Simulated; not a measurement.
**MgGe2Cl2: forces, levels, charges and fields**

The system is MgGe2Cl2, a known structure type filled with other elements, at an estimated volume. Wanted, at the geometry given: its forces and stress, its levels, and how its atoms share the electrons.

Computed, not measured: unnamed code, DFT, PBE, no spin polarisation, plane waves, PAW.

## (1) The structure

Symmetry: P4/mbm, No. 127, tetragonal system. Conventional cell: a = 7.200 Å, b = 7.200 Å, c = 4.241 Å, α = 90.00°, β = 90.00°, γ = 90.00°. Cl (site symmetry m2m) has 6 Ge at 2.95 to 3.05 Å as nearest neighbours. Around Ge (site symmetry m2m) lie 1 Ge at 2.45 Å and 2 Mg at 2.87 Å and 6 Cl at 2.95 to 3.05 Å. Mg (site symmetry 4/m) has 4 Ge at 2.87 Å as nearest neighbours.

As a file:

```cif
data_structure
_symmetry_space_group_name_H-M 'P 1'
_symmetry_Int_Tables_number 1
_cell_length_a 7.2000
_cell_length_b 7.2000
_cell_length_c 4.2406
_cell_angle_alpha 90.000
_cell_angle_beta 90.000
_cell_angle_gamma 90.000
_cell_volume 219.83
loop_
_atom_site_label
_atom_site_type_symbol
_atom_site_fract_x
_atom_site_fract_y
_atom_site_fract_z
_atom_site_occupancy
Cl1 Cl 0.17829 0.67829 0.50000 1
Cl2 Cl 0.32171 0.17829 0.50000 1
Cl3 Cl 0.82171 0.32171 0.50000 1
Cl4 Cl 0.67829 0.82171 0.50000 1
Ge1 Ge 0.37965 0.87965 0.00000 1
Ge2 Ge 0.12034 0.37965 0.00000 1
Ge3 Ge 0.62034 0.12034 0.00000 1
Ge4 Ge 0.87965 0.62034 0.00000 1
Mg1 Mg 0.00000 0.00000 0.00000 1
Mg2 Mg 0.50000 0.50000 0.00000 1
```

It is a restart: the density comes from an earlier run on this cell.

## (2) The calculation

Contents of input.yaml:

```yaml
crystal:
  lattice:
    - [7.199954, 0.0, 0.0]
    - [0.0, 7.199954, 0.0]
    - [0.0, 0.0, 4.240606]
  atoms:
    - { symbol: Cl, position: [0.17829, 0.67829, 0.5] }
    - { symbol: Cl, position: [0.32171, 0.17829, 0.5] }
    - { symbol: Cl, position: [0.82171, 0.32171, 0.5] }
    - { symbol: Cl, position: [0.67829, 0.82171, 0.5] }
    - { symbol: Ge, position: [0.37965, 0.87966, 0.0] }
    - { symbol: Ge, position: [0.12034, 0.37965, 0.0] }
    - { symbol: Ge, position: [0.62035, 0.12034, 0.0] }
    - { symbol: Ge, position: [0.87966, 0.62035, 0.0] }
    - { symbol: Mg, position: [0.0, 0.0, 0.0] }
    - { symbol: Mg, position: [0.5, 0.5, 0.0] }
  symmetry: { tolerance: 0.0003 }
kpoints:
  mp_grid: { grid: [4, 4, 6], shift: [0, 0, 0] }
  band_path:
    path:
      - [0.0, 0.0, 0.0]
      - [0.0, 0.5, 0.0]
      - [0.5, 0.5, 0.0]
      - [0.0, 0.0, 0.0]
      - [0.0, 0.0, 0.5]
      - [0.0, 0.5, 0.5]
      - [0.5, 0.5, 0.5]
      - [0.0, 0.0, 0.5]
      - [0.0, 0.5, 0.0]
      - [0.0, 0.5, 0.5]
      - [0.5, 0.5, 0.0]
    npoints: 6
magnetization:
  spin_polarized: false
scf:
  occupations: { method: gaussian, width: 0.0202 }
  lower_state_search: "off"
  max_iter: 200
hamiltonian:
  pseudopotentials: { kind: paw }
  xc: pbe
basis:
  ecutwfc: 420
  fft_grid_basis: typed
output:
  forces: true
  stress: true
  eigenvalues: true
  bader: true
  populations: true
  elf: true
  write_potential: true
  volumetric_format: npy
  dos:
    e_range: [-12, 8]
    de: 0.05
    projected: { site_lists: { Cl: [Cl], Ge: [Ge], Mg: [Mg] } }
checkpoint:
  read: saved_state
```

What it wrote (excerpt; [...] marks lines left out):

```text
Warning: the atoms were moved onto the symmetric positions of the space group found under crystal.symmetry.tolerance 3.0e-4 (fractional; no operation is sought that the atoms, as they stand in a round, miss by more than twice it, and no atom is moved by as much as it), and the run uses [...]
Warning: checkpoint.read: basis.xc_grid differs: saved 1, current 2 (points along each axis for each point of the dense box; where the key is left out runs that use forces, runs that use the stress, dielectric runs by a finite field, finite-displacement phonons, runs of [...]
Warning: RAYON_NUM_THREADS=1 ignored (pool sized by the plan → 1); use --threads N
[...]
Pseudopotentials: kind: paw
Pseudopotential: Cl, paw, valence charge 7, recommended cutoff 420 eV (normal), Cl.paw
Pseudopotential: Ge, paw, valence charge 14, recommended cutoff 420 eV (normal), Ge.paw
Pseudopotential: Mg, paw, valence charge 10, recommended cutoff 420 eV (normal), Mg.paw
Functional definition: PBE
[...]
Crystal: 10 atoms, lattice volume = 219.830 Å³
Basis set: ecut = 420 eV, 4239 PW (Γ), exchange–correlation on 100×100×60 points (8 copies of the dense FFT grid, shifted against one another)
Bands: 63, of which v1, the nominal top of the filled ones, is band 52 counted from 1 (51 counted from 0)
Symmetry: 16 space group operations
Space group: P4/mbm (ITA 127), of the structure as read, at distance tolerance 1.8e-3 Å
k-points: 24 of 96
[...]
SCF iter   1: F=—  HF=-25346.297618 eV  |F-HF|=—  |Δ(HF+E_count)|=         —  Δρ=1.09e-3  dr2=4.15e-3  ethr=4.06e-6  ⟨swp⟩=2.7  Hψ=8735  notcnv=0
[...]
SCF iter   6: F=-25346.297276 eV  HF=-25346.297276 eV  |F-HF|=4.00e-10  |Δ(HF+E_count)|=   3.50e-8  Δρ=2.14e-6  dr2=6.13e-9  ethr=9.62e-11  ⟨swp⟩=8.2  Hψ=9187  notcnv=0
[...]
NSCF: frozen V_eff on 61 k-points
SCF converged after 6 iterations
Free energy (F): -25346.297276 eV
[...]
E sigma→0 (E₀):  -25346.296973 eV
Entropy (-TS):   -0.000605 eV (-0.061 meV/atom)
Fermi energy:    6.975747 eV
[...]
--- Forces (eV/Å), atoms counted from 1 ---
  atom   1  Cl    -0.11367798    -0.11367798     0.00000000
  atom   2  Cl     0.11367798    -0.11367798     0.00000000
  atom   3  Cl     0.11367798     0.11367798     0.00000000
  atom   4  Cl    -0.11367798     0.11367798     0.00000000
  atom   5  Ge    -0.51183965    -0.51183965     0.00000000
  atom   6  Ge     0.51183965    -0.51183965     0.00000000
  atom   7  Ge     0.51183965     0.51183965     0.00000000
  atom   8  Ge    -0.51183965     0.51183965     0.00000000
[...]
--- Stress (GPa, compression-positive) ---
        1.281789       0.000000       0.000000
        0.000000       1.281789       0.000000
        0.000000       0.000000       5.941053
  P = ⅓ Tr σ = 2.8349 GPa (28.349 kbar)
--- Band table (eV; the first three rows and the last of 24) ---
[...]
--- Löwdin populations: 10 sites ---
  site symbol       q [e]
     0     Cl      7.3245
     1     Cl      7.3245
     2     Cl      7.3245
     3     Cl      7.3245
     4     Ge     14.1584
     5     Ge     14.1584
     6     Ge     14.1584
     7     Ge     14.1584
     8     Mg      8.7801
     9     Mg      8.7801
  spilling = 0.004889 (of n_electrons = 104.000000)
--- Bader charges: 10 sites ---
  site symbol  charge [e]  shift [e]
     0     Cl     -0.6835     0.0000
     1     Cl     -0.6835     0.0000
     2     Cl     -0.6835     0.0000
     3     Cl     -0.6835     0.0000
     4     Ge      0.0200     0.0001
     5     Ge      0.0200     0.0001
     6     Ge      0.0200     0.0001
     7     Ge      0.0200     0.0001
     8     Mg      1.3271     0.0002
     9     Mg      1.3271     0.0002
  estimated error of the sums over rays = 2.8e-4 e
```

It took 1.9 min on 1 thread of an Arm CPU, shared host; peak memory 0.75 GiB.

## (3) Forces on the atoms, stress on the cell

Sizes of the largest forces and where they point against the nearest neighbour:

```csv
atom,force (eV/Å),nearest,distance (Å),direction
Ge6,0.724,Ge8,2.45,away from it
Ge5,0.724,Ge7,2.45,away from it
Ge7,0.724,Ge5,2.45,away from it
Ge8,0.724,Ge6,2.45,away from it
Cl1,0.161,Ge5,2.95,(others are as near)
Cl2,0.161,Ge6,2.95,(others are as near)
Cl3,0.161,Ge7,2.95,(others are as near)
Cl4,0.161,Ge8,2.95,(others are as near)
```

Principal stresses (compression positive): 1.28, 1.28, 5.94 GPa; their mean, the pressure, is 2.83 GPa.

## (4) Bands along the path

bands.tsv at the labelled points (eV, zero at the Fermi level):

```csv
point,band 52,band 53,band 54,band 55,band 56,band 57
Γ,-0.71,-0.51,0.12,1.58,2.23,2.23
X,0.28,0.76,0.76,0.90,0.90,2.13
M,-0.52,0.95,0.95,1.30,1.30,2.17
Γ,-0.71,-0.51,0.12,1.58,2.23,2.23
Z,0.46,0.46,0.79,1.65,2.27,2.27
R,-0.55,0.86,0.86,0.89,0.89,2.63
A,-0.38,-0.01,-0.01,1.36,1.36,2.43
Z,0.46,0.46,0.79,1.65,2.27,2.27
X,0.28,0.76,0.76,0.90,0.90,2.13
R,-0.55,0.86,0.86,0.89,0.89,2.63
M,-0.52,0.95,0.95,1.30,1.30,2.17
```

The same bands between the corners:

```
distance (1/Å)  band 54  band 55
          0.00     0.12     1.58
          0.15     0.21     1.40
          0.29     0.51     0.86
          0.44     0.76     0.90
          0.58     0.72     0.98
          0.73     0.84     1.17
          0.87     0.95     1.30
          1.08     0.84     1.05
          1.28     0.42     1.35
          1.49     0.12     1.58
          1.74     1.17     1.61
          1.98     0.60     1.64
          2.23     0.79     1.65
          2.38     0.70     1.47
          2.52     0.70     1.14
          2.67     0.86     0.89
          2.81     0.66     0.98
          2.96     0.16     1.20
          3.10    -0.01     1.36
          3.31     0.58     0.79
          3.51     0.58     1.31
          3.72     0.79     1.65
          4.01     0.63     1.42
          4.29     0.81     1.24
          4.58     0.76     0.90
          4.83     0.44     1.37
          5.07     0.26     1.41
          5.32     0.86     0.89
          5.61     0.31     1.43
          5.89     0.50     1.64
          6.18     0.95     1.30
```

## (5) States by energy

States per cell by energy window, from dos.tsv and pdos.tsv (tetrahedra; eV from the Fermi level):

```csv
from,to,total,Cl p,Ge s,Ge p,Mg s
-4.5,-4.0,3.97,3.11,0.20,0.57,0.03
-4.0,-3.5,5.22,4.44,0.30,0.40,0.02
-3.5,-3.0,5.12,4.23,0.62,0.21,0.01
-3.0,-2.5,0.45,0.33,0.08,0.03,0.00
-2.5,-2.0,0.16,0.02,0.00,0.09,0.05
-2.0,-1.5,1.42,0.32,0.04,0.73,0.26
-1.5,-1.0,2.24,0.56,0.08,1.06,0.43
-1.0,-0.5,0.92,0.17,0.05,0.57,0.08
-0.5,0.0,3.08,0.49,0.15,2.12,0.13
0.0,0.5,2.33,0.40,0.06,1.67,0.05
0.5,1.0,1.75,0.26,0.03,1.31,0.04
1.0,1.5,2.37,0.34,0.03,1.80,0.04
1.5,2.0,1.68,0.30,0.04,1.14,0.09
2.0,2.5,3.29,0.32,0.10,2.02,0.39
```

## (6) How the electrons are shared

Gathered by element (positive charge: electrons given up): Löwdin charges also hold the electrons that the projection spills.

```csv
element,atoms,Bader charge (e),Bader volume (Å³),Löwdin charge (e)
Cl,4,-0.68,25.8,-0.32
Ge,4,+0.02,23.4,-0.16
Mg,2,+1.33,11.5,+1.22
```

Löwdin charges rest on a small set of atomic orbitals that misses 0.5 % of the electrons, so they need not add up to the cell's charge and can differ from Bader's even in sign.

## (7) Real-space fields

Maps in the plane spanned by a and b at height 0.000 along c (axes of the input's cell), one cell: a runs left to right (22 points from zero), b bottom to top (22 points), 90° apart. Inside the augmentation spheres the fields are the smooth ones.

Valence density. Ten steps from '0' (0.04 e/Å³) to '9' (41.20 e/Å³), finer at the low end (step k begins (100^(k/10) - 1)/99 of the way up):
```
7510001244211000000015
2100012598410000000001
0000012699410000000000
0000001365210000000000
0000001122100000000110
0000000011000000011221
1000000000000000013652
1000000000000000126994
1000000000121000125984
1100000001575100012442
1111100002797200001111
1244210001575100000001
1489521000121000000000
1499621000000000000000
1256310000000000000000
0122110000000110000000
0011000000001221100000
0000000000012563100000
0000000000014996210000
2100000000014895210001
7510000000112442100015
9720000111111111000027
```

ELF. Ten even steps from '0' (0.00) to '9' (0.78):
```
4521996423578755555125
3205986100367521123202
0126886100255210013651
7533576411455100025899
8521256666675100257889
7510025788985212566666
5510002589975335764114
5521001365101268861002
6752112320232059861003
7875555512545219964235
9765578703424307875567
7532469912545215555578
6300168950232023211257
5200168862101563100125
5411467533579985200015
7666665212589887520015
8988752001576666652125
7998520001554114675335
0156310012552001688621
3202321125763001689502
4521555557875324699125
2430787556797655787034
```

Atoms within 0.2 Å of the plane, in fractions of a and b: Ge at (0.38, 0.88), Ge at (0.12, 0.38), Ge at (0.62, 0.12), Ge at (0.88, 0.62), Mg at (0.00, 0.00), Mg at (0.50, 0.50).

At the density minimum on some short contacts:

```csv
contact,length (Å),minimum at (fraction),density (e/Å³),ELF
Ge5–Ge7,2.451,0.50,0.507,0.74
Ge5–Mg9,2.868,0.62,0.150,0.20
Cl1–Ge5,2.950,0.53,0.170,0.20
Cl1–Mg9,3.393,0.55,0.064,0.13
```

## (8) Outcome

| quantity | value |
| --- | --- |
| largest force | 0.724 eV/Å on Ge |
| pressure | 2.8 GPa |
| formation energy (elements from separate runs) | -0.10 eV/atom |
| character | metal |
| density of states, mean within 0.25 eV of the Fermi level | 4.9 per eV per cell |
| Bader charges | Cl -0.68, Ge +0.02, Mg +1.33 e |

In words: The cell is metallic; within 0.25 eV of the Fermi level the density of states averages 4.9 per eV per cell, mostly Ge p (70 %) and Cl p (17 %). By Bader's partition Mg gives up most (+1.33 e) and Cl takes most (-0.68 e). Ge feels the largest force, 0.72 eV/Å, so the positions are not relaxed. Set against separate runs on the elements (Cl2 molecule, Ge diamond, Mg hcp), it forms at -0.10 eV per atom, a bound cell by that test.
